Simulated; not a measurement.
# SrCuB5: a trial structure relaxed, part 4 of 4

Where does this trial cell of SrCuB5 go when cell and atoms are let free?

DFT PBE, scalar-relativistic, plane waves, PAW. The steps go on from the part before.

### 5 Variant: hubbard.sites [{species: Cu, l: d, u_eff: 4.0}], hubbard.double_counting amf, occupations.method cold, occupations.width 0.15, dr2_threshold 1.0e-08

Contents of input.yaml:

```yaml
crystal:
  lattice:
    - [4.5413977091, 0.0, 0.0]
    - [-2.2706988546, 3.9329657848, 0.0]
    - [0.0, 0.0, 5.7163744444]
  atoms:
    - { symbol: Sr, position: [0.6666666667, 0.3333333333, 0.6968336209] }
    - { symbol: Cu, position: [0.0, 0.0, 0.1561635675] }
    - { symbol: B, position: [0.4601026954, 0.9202053908, 0.2310444827] }
    - { symbol: B, position: [0.0797946092, 0.5398973046, 0.2310444827] }
    - { symbol: B, position: [0.4601026954, 0.5398973046, 0.2310444827] }
    - { symbol: B, position: [0.3333333333, 0.6666666667, 0.4801436216] }
    - { symbol: B, position: [0.6666666667, 0.3333333333, 0.2006394218] }
basis:
  ecutwfc: 420
kpoints:
  mp_grid: { grid: [12, 12, 8] }
hamiltonian:
  xc: pbe
  hubbard: { sites: [{ species: Cu, l: d, u_eff: 4.0 }], double_counting: amf }
scf:
  occupations: { method: cold, width: 0.15 }
  convergence: { dr2_threshold: 1.0e-08 }
output:
  forces: true
  eigenvalues: true
  stress: true
```

Command:

```
dft run input.yaml --threads 1 --pin off --max-ram 2560MiB --backend cpu --events-out ev --progress --plain --runs-dir out
```

The program printed (excerpt; [...] marks lines left out):

```text
Warning: output.stress: scf.convergence.dr2_threshold = 1e-8 eV is looser than the 7e-10 eV advised for a printed stress (1e-10 eV for each atom of the cell: 7). What an SCF threshold leaves in a stress goes as its square root, and in the free energy as the threshold itself, and one [...]
Warning: RAYON_NUM_THREADS=1 ignored (pool sized by the plan → 1); use --threads N
[...]
  atom   2  Cu    -0.00000000     0.00000000     0.00630573
  atom   3  B      0.00000000    -0.00383593    -0.00331273
  atom   4  B      0.00332201     0.00191796    -0.00331273
  atom   5  B     -0.00332201     0.00191796    -0.00331273
  atom   6  B     -0.00000000     0.00000000     0.01051148
  atom   7  B      0.00000000     0.00000000     0.00239386
[...]
--- Stress (GPa, compression-positive) ---
       -0.071548      -0.000000       0.000000
       -0.000000      -0.071548       0.000000
        0.000000       0.000000       0.013441
  P = ⅓ Tr σ = -0.0432 GPa (-0.432 kbar)
--- Band table (eV; the first three rows and the last of 131) ---
[...]
Occupation matrices written to <dir>
```

Wall time 88 s (1 thread of Intel Xeon at 2.70GHz, shared host); peak memory 0.8 GiB.

| run | ending | energy change | pressure (GPa) | gap (eV) | force (eV/Å) | cycles | time |
| --- | --- | --- | --- | --- | --- | --- | --- |
| step 4 | converged | 0 | 0.0 | 0.00 | 0.00 | - | 4.2 min |
| variant | converged | -2.0 meV/atom (σ→0) (U changed: no physical gain or loss) | 0.0 | 0.00 | 0.01 | 17 | 88 s |

Changing the Hubbard U, smearing and convergence setting moves the energy by -2.0 meV/atom (σ→0 values). The U term adds an energy of its own, so the shift says nothing about which run is better.

### 6 Outcome

The summary covers parts 1 to 4. Changes of volume or cell count from the first structure of part 1.

```
                              quantity                                                                       value
symmetry at the end (tolerance 0.05 Å)                                                  space group P3m1 (No. 156)
                     conventional cell  a = 4.541 Å, b = 4.541 Å, c = 5.716 Å, α = 90.00°, β = 90.00°, γ = 120.00°
                                volume                                                               14.59 Å³/atom
              energy over the elements                                                               +0.37 eV/atom
                       gap on the mesh                                                                none (metal)
```

In words: The symmetry goes from space group P3 (No. 143) to space group P3m1 (No. 156), and the volume per atom grows by 46.5 % from the first guess. With a positive formation energy it can't be a ground state. No finished test with a distortion of lower symmetry is shown, so the end may be a saddle point.
